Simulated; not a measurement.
The system is MnSi.

```xyz
2
Lattice="0.0000 2.5272 2.5272 2.5272 0.0000 2.5272 2.5272 2.5272 0.0000" Properties=species:S:1:pos:R:3 pbc="T T T"
Mn    0.0000    0.0000    0.0000
Si    1.2636    1.2636    1.2636
```

The cell was built by a generator and needn't be a form met in nature.

```yaml
Program: an electronic-structure code
Task: relaxation of cell and atoms
Functional: HSE03
Potentials_or_basis: built-in PAW
Cutoff: "420 eV (not typed: the program's choice for these potentials)"
k_mesh: 5 × 5 × 5
Occupations: fermi-dirac, width 0.05 eV
Spin: collinear spin, ferromagnetic start
Starting_moments: "[4.0, 0.0] μB"
```

At the start: volume 16.14 Å³/atom.

Problem. How do energy, volume and symmetry change on relaxing?

Solution. It ends after 9 steps and the volume is 23.11 Å³/atom (+43.2 %); space group F-43m (No. 216, to 0.05 Å); moment 3.00 μB per cell.

Step by step:
```csv
step,energy change (eV),largest force (eV/Å),volume (Å³)
1,0.0000,0.0000,32.28
2,-0.7049,0.0000,37.27
3,-0.9975,0.0000,42.85
4,-1.0231,0.0000,45.01
5,-1.0236,0.0000,45.43
6,-1.0462,0.0000,45.43
7,-1.0477,0.0000,46.07
8,-1.0477,0.0000,46.22
9,-1.0482,0.0000,46.22
```

Final structure:
```
Mn Si
1.0
     0.00000    2.84843    2.84843
     2.84843    0.00000    2.84843
     2.84843    2.84843    0.00000
Mn Si
1 1
Cartesian
  0.0000 0.0000 0.0000
  1.4242 1.4242 1.4242
```

Caveat: the k mesh is coarse (spacing up to 0.43 Å⁻¹), so the values aren't converged, least of all with exact exchange; the magnetic or orbital state may not be the lowest; the volume moved by over 15 %; the plane-wave basis is chosen anew once the cell has moved, so the energies of steps on either side of that aren't comparable; the PAW data sets come from PBE, with cores solved anew for the run's functional, which leaves a small shift of forces and pressure.

Cost: the HSE03 cell relaxation behind this (2 atoms in its input) needed 2.1 min of wall time on one NVIDIA H100 GPU, with 2 threads of AMD EPYC 7R13 (Zen 3). The host was shared with other jobs. The program was a development build.
